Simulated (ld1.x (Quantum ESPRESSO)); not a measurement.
# Ag: generating and testing a PAW potential

Do these settings give a usable potential? It is generated, then checked for transferability, scattering, ghosts and hardness.

The numbers are computed with ld1.x (Quantum ESPRESSO) 7.5 (PBE, scalar-relativistic, spin-unpolarised reference atom).

## Step 1: The atom and the settings

The settings as typed:

- element: silver (Ag, Z = 47)
- type: PAW
- frozen core: [Ar] 3d10
- valence charge: 19
- reference configuration: 4s2 4p6 4d10 5s1 5p0
- partial waves: 4s (bound): rcut 1.30, rcutus 1.75 bohr; 5s (bound): rcut 1.30, rcutus 1.75 bohr; 4p (bound): rcut 1.45, rcutus 1.55 bohr; 5p (bound, empty): rcut 1.45, rcutus 1.55 bohr; 4d (bound): rcut 1.05, rcutus 1.35 bohr; 4d channel at 3.2 Ry: rcut 1.05, rcutus 1.35 bohr; 4f channel at -0.2 Ry: rcut 0.95, rcutus 1.25 bohr; 4f channel at 0.8 Ry: rcut 0.95, rcutus 1.25 bohr
- local potential: all-electron potential smoothed inside 1.45 bohr (lloc = -1)
- core correction: not asked for
- augmentation charge: GAUSS, radius 0.65 bohr

The nodes and maxima of the atom's own shells, from an earlier all-electron run, set the scale for the radii.

All-electron outer shells of the reference configuration (PBE, scalar-relativistic, ld1.x):

```tsv
shell	level (eV)	outermost node (bohr)	outermost maximum (bohr)
3p	-557.49	0.15	0.32
3d	-358.48	–	0.27
4s	-95.05	0.44	0.82
4p	-58.57	0.44	0.87
4d	-7.44	0.43	1.04
5s	-4.40	1.11	2.49
5p	-0.74	1.25	3.86
```

## Step 2: The generation run

The input, Ag.in:

```
 &input
   title='Ag', zed=47., rel=1, dft='PBE', iswitch=3,
   config='[Kr] 4d10 4f-2 5s1 5p0',
   nld=4, rlderiv=1.90, eminld=-9.0, emaxld=5.0, deld=0.04
 /
 &inputp
   pseudotype=3, lpaw=.true., tm=.true., lloc=-1, rcloc=1.45,
   nlcc=.false.,
   which_augfun='GAUSS', rmatch_augfun=0.65,
   file_pseudopw='Ag.UPF', file_wfcaegen='ae.wfc', file_wfcncgen='nc.wfc', file_beta='beta', file_chi='chi', file_wfcusgen='us.wfc'
 /
8
4S  1  0   2.00   0.00  1.30  1.75  0.0
5S  2  0   1.00   0.00  1.30  1.75  0.0
4P  2  1   6.00   0.00  1.45  1.55  0.0
5P  3  1   0.00   0.00  1.45  1.55  0.0
4D  3  2  10.00   0.00  1.05  1.35  0.0
4D  3  2   0.00   3.20  1.05  1.35  0.0
4F  4  3  -2.00  -0.20  0.95  1.25  0.0
4F  4  3  -2.00   0.80  0.95  1.25  0.0
 &test
   configts(1)='4s2 4p6 4d10 5s1 5p0'
 /
```

On the command line:

```bash
$ ld1.x < Ag.in > Ag.out
```

The output, Ag.out (without the banner and most projector matrices):

```text
     Program LD1 v.7.5
     --------------------------- All-electron run ----------------------------

     Ag
     scalar relativistic calculation

     atomic number is 47.00
     dft =PBE   lsd =0 sic =0 latt =0  beta=0.20 tr2=1.0E-14
     Exchange-correlation= PBE
                           (   1   4   3   4   0   0   0)
     mesh =1237 r(mesh) =  99.46963 a.u. xmin = -7.00 dx = 0.01250
     1 Ry =  13.60569312 eV, c = 137.03599908

     n l     nl                  e(Ry)          e(Ha)          e(eV)
     1 0     1S 1( 2.00)     -1861.7536      -930.8768    -25330.4483
     2 0     2S 1( 2.00)      -274.1154      -137.0577     -3729.5296
     2 1     2P 1( 6.00)      -245.8688      -122.9344     -3345.2153
     3 0     3S 1( 2.00)       -50.2523       -25.1262      -683.7174
     3 1     3P 1( 6.00)       -40.9750       -20.4875      -557.4932
     4 0     4S 1( 2.00)        -6.9861        -3.4931       -95.0511
     4 1     4P 1( 6.00)        -4.3046        -2.1523       -58.5668
     3 2     3D 1(10.00)       -26.3476       -13.1738      -358.4778
     4 2     4D 1(10.00)        -0.5471        -0.2735        -7.4433
     5 0     5S 1( 1.00)        -0.3237        -0.1619        -4.4046
     5 1     5P 1( 0.00)        -0.0541        -0.0271        -0.7367

     final scf error:  5.8E-15 reached in  29 iterations

     Etot =  -10632.075544 Ry,   -5316.037772 Ha, -144656.757108 eV

     Ekin =   11045.682223 Ry,    5522.841111 Ha,  150284.162659 eV
     Encl =  -25700.050737 Ry,  -12850.025369 Ha, -349667.003579 eV
     Eh   =    4320.465290 Ry,    2160.232645 Ha,   58782.924888 eV
     Exc  =    -298.172319 Ry,    -149.086160 Ha,   -4056.841075 eV

     normalization and overlap integrals

     s(1S/1S) =  1.000000  <r> =   0.0311  <r2> =    0.0013  r(max) =   0.0202
     s(2S/2S) =  1.000000  <r> =   0.1349  <r2> =    0.0215  r(max) =   0.1136
     s(2P/2P) =  1.000000  <r> =   0.1177  <r2> =    0.0169  r(max) =   0.0907
     s(3S/3S) =  1.000000  <r> =   0.3685  <r2> =    0.1553  r(max) =   0.3328
     s(3P/3P) =  1.000000  <r> =   0.3676  <r2> =    0.1569  r(max) =   0.3246
     s(4S/4S) =  1.000000  <r> =   0.9120  <r2> =    0.9431  r(max) =   0.8186
     s(4P/4P) =  1.000000  <r> =   1.0010  <r2> =    1.1499  r(max) =   0.8714
     s(3D/3D) =  1.000000  <r> =   0.3458  <r2> =    0.1425  r(max) =   0.2725
     s(4D/4D) =  1.000000  <r> =   1.4179  <r2> =    2.5077  r(max) =   1.0381
     s(5S/5S) =  1.000000  <r> =   3.1661  <r2> =   11.7172  r(max) =   2.4902
     s(5P/5P) =  1.000000  <r> =   5.3534  <r2> =   35.0967  r(max) =   3.8569

     ------------------------ End of All-electron run ------------------------

     --------------------- Generating PAW atomic setup --------------------

      Generating local potential from pseudized AE potential:
      Matching radius rcloc =   1.4500

      Local pseudo, rcloc= 1.455 Estimated cut-off energy=    12.04 Ry

      Computing core charge for PAW:

       r > 0.59 : true rho core
       r < 0.59 : rho core = a sin(br)/r    a=  45.16  b=   4.57

      Integrated core pseudo-charge :   7.43
      Wfc-us  4S rcutus= 1.733  Estimated cut-off energy=    19.07 Ry
      Wfc-us  5S rcutus= 1.733  Estimated cut-off energy=    38.82 Ry
      Wfc-us  4P rcutus= 1.568  Estimated cut-off energy=    34.60 Ry
      Wfc-us  5P rcutus= 1.568  Estimated cut-off energy=    63.36 Ry
      Wfc-us  4D rcutus= 1.350  Estimated cut-off energy=    62.60 Ry
      Wfc-us  4D rcutus= 1.350  Estimated cut-off energy=    83.79 Ry
      Wfc-us  4F rcutus= 1.252  Estimated cut-off energy=    90.91 Ry
      Wfc-us  4F rcutus= 1.252  Estimated cut-off energy=    91.99 Ry

     Required augmentation: GAUSS   radius:    0.650000
     Message from routine us2paw:
     GAUSS augmentation functions are ususally harder than BESSEL; use BESSEL instead unless you have discontinuity in local potential

     Estimated PAW energy = -557.202154 Ryd

     The PAW screened D coefficients
     4.09859     5.40100     0.00000     0.00000     0.00000     0.00000
     0.00000     0.00000
     5.40100     3.36700     0.00000     0.00000     0.00000     0.00000
     0.00000     0.00000
     0.00000     0.00000    -0.13820     0.49968     0.00000     0.00000
     0.00000     0.00000
     0.00000     0.00000     0.49968     0.08157     0.00000     0.00000
     0.00000     0.00000
     0.00000     0.00000     0.00000     0.00000    -0.65465    -0.51416
     0.00000     0.00000
     0.00000     0.00000     0.00000     0.00000    -0.51416    -0.39735
     0.00000     0.00000
     0.00000     0.00000     0.00000     0.00000     0.00000     0.00000
    -0.45413    -0.47214
     0.00000     0.00000     0.00000     0.00000     0.00000     0.00000
    -0.47214    -0.48875

     The PAW descreened D coefficients (US)
     3.39043    -3.23090     0.00000     0.00000     0.00000     0.00000
     0.00000     0.00000
    -3.23090    -3.59180     0.00000     0.00000     0.00000     0.00000
     0.00000     0.00000
     0.00000     0.00000     2.46904    -1.13747     0.00000     0.00000
     0.00000     0.00000
     0.00000     0.00000    -1.13747    -0.66390     0.00000     0.00000
     0.00000     0.00000
     0.00000     0.00000     0.00000     0.00000     0.08618     0.21067
     0.00000     0.00000
     0.00000     0.00000     0.00000     0.00000     0.21067     0.28307
     0.00000     0.00000
     0.00000     0.00000     0.00000     0.00000     0.00000     0.00000
    -0.22041    -0.18768
     0.00000     0.00000     0.00000     0.00000     0.00000     0.00000
    -0.18768    -0.14873

     ------------------- End of pseudopotential generation -------------------

     [... the all-electron block is printed once more ...]


     Computing logarithmic derivative in   1.90336
     Computing logarithmic derivative in   1.90336
     Computing the partial wave expansion
     R is outside the sphere for l=    0 j= 0.00
     R is outside the sphere for l=    0 j= 0.00
     R is outside the sphere for l=    1 j= 0.00
     R is outside the sphere for l=    1 j= 0.00
     R is outside the sphere for l=    2 j= 0.00
     R is outside the sphere for l=    2 j= 0.00
     R is outside the sphere for l=    3 j= 0.00
     R is outside the sphere for l=    3 j= 0.00

     ---------------------- Testing the pseudopotential ----------------------

     Ag
     scalar relativistic calculation

     atomic number is 47.00   valence charge is 19.00
     dft = SLA  PW   PBX  PBC   lsd =0 sic =0 latt =0  beta=0.20 tr2=1.0E-14
     mesh =1237 r(mesh) =  99.46963 xmin = -7.00 dx = 0.01250

     n l     nl             e AE (Ry)        e PS (Ry)    De AE-PS (Ry)
     1 0     4S   1( 2.00)       -6.98613       -6.98611       -0.00002
     2 1     4P   1( 6.00)       -4.30458       -4.30456       -0.00002
     3 2     4D   1(10.00)       -0.54707       -0.54706       -0.00001
     2 0     5S   1( 1.00)       -0.32373       -0.32373       -0.00000
     3 1     5P   1( 0.00)       -0.05415       -0.05415       -0.00000

     eps = 1.6E-15  iter =  8

     Etot =  -10632.075544 Ry,   -5316.037772 Ha, -144656.757108 eV
     Etotps =  -557.202198 Ry,    -278.601099 Ha,   -7581.122118 eV

     Ekin =     392.618597 Ry,     196.309298 Ha,    5341.848144 eV
     Encl =    -909.345494 Ry,    -454.672747 Ha,  -12372.275735 eV
     Ehrt =     257.697066 Ry,     128.848533 Ha,    3506.147200 eV
     Ecxc =    -298.172367 Ry,    -149.086184 Ha,   -4056.841728 eV

     ---------------------- End of pseudopotential test ----------------------
```

Run time: 2.9 s. Hardware: 1 thread, shared host. This counts the later configuration tests of the new file too.

Partial waves on a coarse radial grid (AE all-electron, PS pseudo):

| r (bohr) | 5p AE | 5p PS |
| --- | --- | --- |
| 0.088 | -0.0521 | -0.0122 |
| 0.175 | 0.0415 | -0.0461 |
| 0.262 | 0.0889 | -0.0958 |
| 0.350 | 0.0601 | -0.1531 |
| 0.438 | -0.0039 | -0.2076 |
| 0.525 | -0.0673 | -0.2498 |
| 0.612 | -0.1143 | -0.2739 |
| 0.700 | -0.1402 | -0.2767 |
| 0.788 | -0.1459 | -0.2584 |
| 0.875 | -0.1355 | -0.2232 |
| 0.962 | -0.1135 | -0.1765 |
| 1.050 | -0.0834 | -0.1238 |
| 1.138 | -0.0489 | -0.0710 |
| 1.225 | -0.0126 | -0.0225 |
| 1.312 | 0.0242 | 0.0210 |
| 1.400 | 0.0607 | 0.0602 |
| 1.487 | 0.0955 | 0.0955 |
| 1.575 | 0.1289 | 0.1289 |
| 1.662 | 0.1598 | 0.1598 |
| 1.750 | 0.1890 | 0.1890 |
| 1.838 | 0.2161 | 0.2161 |
| 1.925 | 0.2407 | 0.2407 |
| 2.012 | 0.2634 | 0.2634 |
| 2.100 | 0.2843 | 0.2843 |
| 2.188 | 0.3034 | 0.3034 |
| 2.275 | 0.3206 | 0.3206 |

## Step 3: Configuration tests

The input, Ag.test.in:

```
 &input
   title='Ag', zed=47., rel=1, dft='PBE', iswitch=2,
   config='[Kr] 4d10 4f-2 5s1 5p0'
 /
 &test
   file_pseudo='Ag.UPF', nconf=8,
   configts(1)='4s2 4p6 4d10 5s1 5p0',
   configts(2)='4s2 4p6 4d10 5s0 5p0',
   configts(3)='4s2 4p6 4d9 5s0 5p0',
   configts(4)='4s2 4p6 4d8 5s0 5p0',
   configts(5)='4s2 4p6 4d10 5s0 5p1',
   configts(6)='4s2 4p6 4d9 5s1 5p0',
   configts(7)='4s2 4p6 4d10 5s0.5 5p0',
   configts(8)='4s2 4p6 4d9 5s1 5p1'
 /
```

On the command line:

```bash
$ ld1.x < Ag.test.in > Ag.test.out
```

Ag.test.out, the pseudopotential blocks:

```text
     ---------------------- Testing the pseudopotential ----------------------

     Ag
     scalar relativistic calculation

     atomic number is 47.00   valence charge is 19.00
     dft =SLA  PW   PBX  PBC   lsd =0 sic =0 latt =0  beta=0.20 tr2=1.0E-14
     mesh =1237 r(mesh) =  99.46963 xmin = -7.00 dx = 0.01250

     n l     nl             e AE (Ry)        e PS (Ry)    De AE-PS (Ry)
     1 0     4S   1( 2.00)       -6.98613       -6.98611       -0.00002
     2 1     4P   1( 6.00)       -4.30458       -4.30456       -0.00002
     3 2     4D   1(10.00)       -0.54707       -0.54706       -0.00001
     2 0     5S   1( 1.00)       -0.32373       -0.32373       -0.00000
     3 1     5P   1( 0.00)       -0.05415       -0.05415       -0.00000

     eps = 1.6E-15  iter =  8

     Etot =  -10632.075544 Ry,   -5316.037772 Ha, -144656.757108 eV
     Etotps =  -557.202198 Ry,    -278.601099 Ha,   -7581.122118 eV

     Ekin =     392.618597 Ry,     196.309298 Ha,    5341.848144 eV
     Encl =    -909.345494 Ry,    -454.672747 Ha,  -12372.275735 eV
     Ehrt =     257.697066 Ry,     128.848533 Ha,    3506.147200 eV
     Ecxc =    -298.172367 Ry,    -149.086184 Ha,   -4056.841728 eV

     ---------------------- End of pseudopotential test ----------------------

     ---------------------- Testing the pseudopotential ----------------------

     Ag
     [...]
     n l     nl             e AE (Ry)        e PS (Ry)    De AE-PS (Ry)
     1 0     4S   1( 2.00)       -7.59065       -7.59223        0.00158
     2 1     4P   1( 6.00)       -4.91145       -4.91292        0.00147
     3 2     4D   1(10.00)       -1.14941       -1.14989        0.00047
     2 0     5S   1( 0.00)       -0.82952       -0.82815       -0.00138
     3 1     5P   1( 0.00)       -0.46274       -0.46224       -0.00049

     eps = 5.0E-15  iter = 14

     Etot =  -10631.505396 Ry,   -5315.752698 Ha, -144648.999851 eV
     Etotps =  -556.632332 Ry,    -278.316166 Ha,   -7573.368689 eV
     dEtot_ae =       0.570148 Ry
     dEtot_ps =       0.569867 Ry,   Delta E=       0.000281 Ry

     [...]
     ---------------------- End of pseudopotential test ----------------------

     ---------------------- Testing the pseudopotential ----------------------

     Ag
     [...]
     n l     nl             e AE (Ry)        e PS (Ry)    De AE-PS (Ry)
     1 0     4S   1( 2.00)       -8.64340       -8.64392        0.00052
     2 1     4P   1( 6.00)       -5.95168       -5.95221        0.00054
     3 2     4D   1( 9.00)       -2.12347       -2.12370        0.00023
     2 0     5S   1( 0.00)       -1.52825       -1.52729       -0.00095
     3 1     5P   1( 0.00)       -1.05448       -1.05422       -0.00026

     eps = 5.8E-15  iter = 17

     Etot =  -10629.880051 Ry,   -5314.940025 Ha, -144626.885902 eV
     Etotps =  -555.006519 Ry,    -277.503259 Ha,   -7551.248377 eV
     dEtot_ae =       2.195493 Ry
     dEtot_ps =       2.195679 Ry,   Delta E=      -0.000186 Ry

     [...]
     ---------------------- End of pseudopotential test ----------------------

     ---------------------- Testing the pseudopotential ----------------------

     Ag
     [...]
     n l     nl             e AE (Ry)        e PS (Ry)    De AE-PS (Ry)
     1 0     4S   1( 2.00)       -9.82713       -9.82573       -0.00140
     2 1     4P   1( 6.00)       -7.11735       -7.11608       -0.00127
     3 2     4D   1( 8.00)       -3.21492       -3.21415       -0.00076
     2 0     5S   1( 0.00)       -2.31048       -2.31040       -0.00008
     3 1     5P   1( 0.00)       -1.74292       -1.74358        0.00066

     eps = 7.4E-15  iter = 20

     Etot =  -10627.219911 Ry,   -5313.609956 Ha, -144590.692866 eV
     Etotps =  -552.346393 Ry,    -276.173196 Ha,   -7515.055514 eV
     dEtot_ae =       4.855632 Ry
     dEtot_ps =       4.855806 Ry,   Delta E=      -0.000174 Ry

     [...]
     ---------------------- End of pseudopotential test ----------------------

     ---------------------- Testing the pseudopotential ----------------------

     Ag
     [...]
     n l     nl             e AE (Ry)        e PS (Ry)    De AE-PS (Ry)
     1 0     4S   1( 2.00)       -7.13467       -7.13609        0.00142
     2 1     4P   1( 6.00)       -4.45436       -4.45572        0.00136
     3 2     4D   1(10.00)       -0.69327       -0.69386        0.00059
     2 0     5S   1( 0.00)       -0.42303       -0.42228       -0.00075
     3 1     5P   1( 1.00)       -0.12424       -0.12417       -0.00007

     eps = 4.0E-15  iter = 20

     Etot =  -10631.791410 Ry,   -5315.895705 Ha, -144652.891267 eV
     Etotps =  -556.918206 Ry,    -278.459103 Ha,   -7577.258199 eV
     dEtot_ae =       0.284134 Ry
     dEtot_ps =       0.283993 Ry,   Delta E=       0.000141 Ry

     [...]
     ---------------------- End of pseudopotential test ----------------------

     ---------------------- Testing the pseudopotential ----------------------

     Ag
     [...]
     n l     nl             e AE (Ry)        e PS (Ry)    De AE-PS (Ry)
     1 0     4S   1( 2.00)       -7.92300       -7.92107       -0.00193
     2 1     4P   1( 6.00)       -5.23074       -5.22885       -0.00189
     3 2     4D   1( 9.00)       -1.41433       -1.41343       -0.00090
     2 0     5S   1( 1.00)       -0.93802       -0.93911        0.00108
     3 1     5P   1( 0.00)       -0.53653       -0.53678        0.00025

     eps = 8.3E-15  iter = 33

     Etot =  -10631.108892 Ry,   -5315.554446 Ha, -144643.605148 eV
     Etotps =  -556.236076 Ry,    -278.118038 Ha,   -7567.977347 eV
     dEtot_ae =       0.966651 Ry
     dEtot_ps =       0.966123 Ry,   Delta E=       0.000528 Ry

     [...]
     ---------------------- End of pseudopotential test ----------------------

     ---------------------- Testing the pseudopotential ----------------------

     Ag
     [...]
     n l     nl             e AE (Ry)        e PS (Ry)    De AE-PS (Ry)
     1 0     4S   1( 2.00)       -7.27486       -7.27572        0.00086
     2 1     4P   1( 6.00)       -4.59451       -4.59533        0.00082
     3 2     4D   1(10.00)       -0.83550       -0.83581        0.00031
     2 0     5S   1( 0.50)       -0.56705       -0.56650       -0.00055
     3 1     5P   1( 0.00)       -0.24582       -0.24571       -0.00011

     eps = 4.3E-15  iter = 18

     Etot =  -10631.853820 Ry,   -5315.926910 Ha, -144653.740400 eV
     Etotps =  -556.980462 Ry,    -278.490231 Ha,   -7578.105248 eV
     dEtot_ae =       0.221724 Ry
     dEtot_ps =       0.221736 Ry,   Delta E=      -0.000012 Ry

     [...]
     ---------------------- End of pseudopotential test ----------------------
```

1 test gave no usable energy difference (4s2 4p6 4d9 5s1 5p1); the test run stopped with "negative rho".

Excitation and ionisation energies from 4s2 4p6 4d10 5s1 5p0, with the error of the potential.

```csv
valence configuration,charge,ΔE all-electron (eV),error AE − PS (meV)
4s2 4p6 4d10 5s0 5p0,+1,7.757,+3.8
4s2 4p6 4d9 5s0 5p0,+2,29.871,-2.5
4s2 4p6 4d8 5s0 5p0,+3,66.064,-2.4
4s2 4p6 4d10 5s0 5p1,0,3.866,+1.9
4s2 4p6 4d9 5s1 5p0,+1,13.152,+7.2
4s2 4p6 4d10 5s0.5 5p0,+0.5,3.017,-0.2
```

## Step 4: Logarithmic derivatives

Taken from the files of the generation run. The phase is arctan(r·u′/u) with u = r·R, unwrapped, with energies in Ry. A pole is an energy at which the radial function vanishes at the test radius. The pseudo phase is shifted by a multiple of π to meet the all-electron one at the reference energy. Levels narrower than the energy grid can be missing from the poles. Left out: p, where the overlap operator is not positive , so their phases aren't trusted. The last column is the largest difference on the grid between −1 and +1 Ry.

| channel | radius (bohr) | reference (Ry) | poles AE | poles PS | window around the reference with phases within 0.05 rad (Ry) | largest difference near zero (rad) |
| --- | --- | --- | --- | --- | --- | --- |
| s | 1.90 | -0.32 | -6.82 | -6.82 | the whole range | 0.002 |
| d | 1.90 | -0.55 | 0.48 | 0.48 | the whole range | 0.000 |
| f | 1.90 | -0.20 | none | none | the whole range | 0.000 |

Phases (rad) along the scan:

| E (Ry) | s AE | s PS | f AE | f PS |
| --- | --- | --- | --- | --- |
| -9.00 | 1.352 | 1.353 | 1.412 | 1.412 |
| -8.52 | 1.334 | 1.334 | 1.408 | 1.408 |
| -8.04 | 1.302 | 1.302 | 1.404 | 1.404 |
| -7.56 | 1.209 | 1.210 | 1.400 | 1.400 |
| -7.08 | -0.904 | -0.903 | 1.396 | 1.396 |
| -6.60 | -1.658 | -1.658 | 1.391 | 1.391 |
| -6.12 | -1.727 | -1.727 | 1.386 | 1.386 |
| -5.64 | -1.759 | -1.759 | 1.380 | 1.380 |
| -5.16 | -1.782 | -1.782 | 1.374 | 1.374 |
| -4.68 | -1.802 | -1.802 | 1.367 | 1.367 |
| -4.20 | -1.823 | -1.823 | 1.359 | 1.359 |
| -3.72 | -1.845 | -1.845 | 1.351 | 1.351 |
| -3.24 | -1.870 | -1.870 | 1.341 | 1.341 |
| -2.76 | -1.899 | -1.899 | 1.330 | 1.330 |
| -2.28 | -1.936 | -1.936 | 1.317 | 1.317 |
| -1.80 | -1.983 | -1.982 | 1.302 | 1.302 |
| -1.32 | -2.045 | -2.045 | 1.284 | 1.284 |
| -0.84 | -2.134 | -2.133 | 1.261 | 1.261 |
| -0.36 | -2.266 | -2.266 | 1.234 | 1.234 |
| 0.12 | -2.478 | -2.478 | 1.198 | 1.198 |
| 0.60 | -2.827 | -2.826 | 1.148 | 1.148 |
| 1.08 | -3.319 | -3.316 | 1.077 | 1.077 |
| 1.56 | -3.782 | -3.777 | 0.962 | 0.962 |
| 2.04 | -4.089 | -4.084 | 0.756 | 0.756 |
| 2.52 | -4.275 | -4.270 | 0.332 | 0.331 |
| 3.00 | -4.393 | -4.388 | -0.401 | -0.402 |
| 3.48 | -4.474 | -4.469 | -0.979 | -0.981 |
| 3.96 | -4.532 | -4.527 | -1.264 | -1.265 |
| 4.44 | -4.576 | -4.571 | -1.416 | -1.417 |
| 4.92 | -4.611 | -4.605 | -1.512 | -1.513 |

## Step 5: Plane-wave convergence, by spherical Bessel functions

A separate test, outside the generator: the pseudo-atom's Hamiltonian at the reference potential is diagonalised in spherical Bessel functions j_l(qr) that vanish at 20 bohr, with q² up to the cutoff.

No cutoffs are read. The overlap operator is not positive in p (lowest eigenvalue -0.326), so the test is not defined there. The ghost test is not conclusive.

## Step 6: Summary of results

| quantity | value |
| --- | --- |
| cutoffs | not determined |
| bound ghosts | not determined |
| largest test error (AE − PS) | +7.2 meV, for 4s2 4p6 4d9 5s1 5p0 (1 test unsolved) |
| largest phase difference near zero energy, channels read | 0.002 rad |
| lowest eigenvalue of the overlap (Bessel basis) | -0.326 (p) |

The overlap operator is not positive definite in p, so a plane-wave run would break down once the basis is large enough. By total energies transferability is good where solved: the largest error is 7.2 meV on 13.2 eV, for 4s2 4p6 4d9 5s1 5p0. No cutoffs are read. Ghosts could not be judged. Near zero energy the phases of the channels with partial waves that could be evaluated agree within 0.002 rad.
